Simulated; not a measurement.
A first try at an atomisation energy of CH₄FSSn, SMILES [CH3][Sn]([F])[SH], using the program's Python interface.

`ch4fssn.py`:
```python
"""Energy to split CH4FSSn into its atoms."""

from collections import Counter

import dft as az
from ase import Atoms


def energy(molecule, charge=0, unpaired=0):
    calc = (
        molecule.calculation()
        .basis(gaussian="def2-SVP")
        .functional("r2scan0")
        .kpoints(2, 2, 2)
    )
    if charge:
        calc = calc.charge(charge)
    if unpaired:
        calc = calc.spin("collinear", total=unpaired)
    report = calc.run(threads=1, backend="cpu").report
    if report["published_state_doubts"]:
        print("  doubts:", report["published_state_doubts"])
    return report["free_energy_ev"]


def main() -> None:
    atoms = Atoms(["C", "Sn", "F", "S", "H", "H", "H", "H"], positions=[
        (0.6101, 1.124, -0.6293),
        (-0.7283, -0.1058, 0.5078),
        (-0.183, -0.0913, 2.3507),
        (-0.5278, -2.3428, -0.3622),
        (0.5117, 2.1963, -0.2619),
        (0.2357, 1.1776, -1.7029),
        (1.6316, 0.7998, -0.5682),
        (-1.4578, -2.8149, 0.6101),
    ])
    geometry = az.Crystal.molecule_from_ase(atoms)

    # Hund ground states
    unpaired = {"C": 2, "Sn": 2, "F": 1, "S": 2, "H": 1}
    counts = Counter(site.symbol for site in geometry.cartesian_sites)
    atom_energy = {s: energy(az.Crystal.molecule().atom(s, (0, 0, 0)), 0, unpaired[s]) for s in counts}
    whole = energy(geometry, 0, 1)
    for s, e in atom_energy.items():
        print(f"{s:2s} x{counts[s]}  {e:14.5f} eV")
    print(f"CH4FSSn: {whole:.5f} eV")
    split = sum(counts[s] * e for s, e in atom_energy.items()) - whole
    print(f"atomisation energy (no zero-point term): {23.060548 * split:.1f} kcal/mol, {split / sum(counts.values()):.3f} eV an atom")


if __name__ == "__main__":
    main()
```

```console
$ python ch4fssn.py
Traceback (most recent call last):
  File "ch4fssn.py", line 52, in <module>
    main()
    ~~~~^^
  File "ch4fssn.py", line 42, in main
    atom_energy = {s: energy(az.Crystal.molecule().atom(s, (0, 0, 0)), 0, unpaired[s]) for s in counts}
                      ~~~~~~^^^^^^^^^^^^^^^^^^^^^^^^^^^^^^^^^^^^^^^^^^^^^^^^^^^^^^^^^^
  File "ch4fssn.py", line 20, in energy
    report = calc.run(threads=1, backend="cpu").report
             ~~~~~~~~^^^^^^^^^^^^^^^^^^^^^^^^^^
  ...
dft.RefusalError: invalid value for `basis.gaussian`: such a run doesn't read kpoints; remove what it names
$ echo $?
1
```
(Library frames cut from the traceback.)

Why does it end like this?

The fault: a molecule in a Gaussian basis takes no k-points. The correction:

```diff
--- before
+++ after
@@ -13,3 +13,2 @@
         .functional("r2scan0")
-        .kpoints(2, 2, 2)
     )
```

The mended script runs so:

```console
$ python ch4fssn.py
C  x1     -1028.27257 eV
Sn x1     -5831.43271 eV
F  x1     -2710.06882 eV
S  x1    -10828.75522 eV
H  x4       -13.58464 eV
CH4FSSn: -20478.49806 eV
atomisation energy (no zero-point term): 591.0 kcal/mol, 3.204 eV an atom
```

Notes:
- Total energies depend on the basis set; only differences at equal settings carry meaning.
- The geometry is a force-field or estimated start, not a minimum of this method, and the basis set is short of its limit. All parts are taken at fixed geometry, without zero-point energy.
- def2 sets replace the cores of elements past krypton by effective core potentials.
- The species is open-shell (spin multiplicity 2).
- The spin-orbit lowering of heavy atoms is left out.
- It ran for 10 s on 1 thread of Intel(R) Xeon(R) 6975P-C (Granite Rapids), with other jobs on the host, peak memory 0.39 GiB.
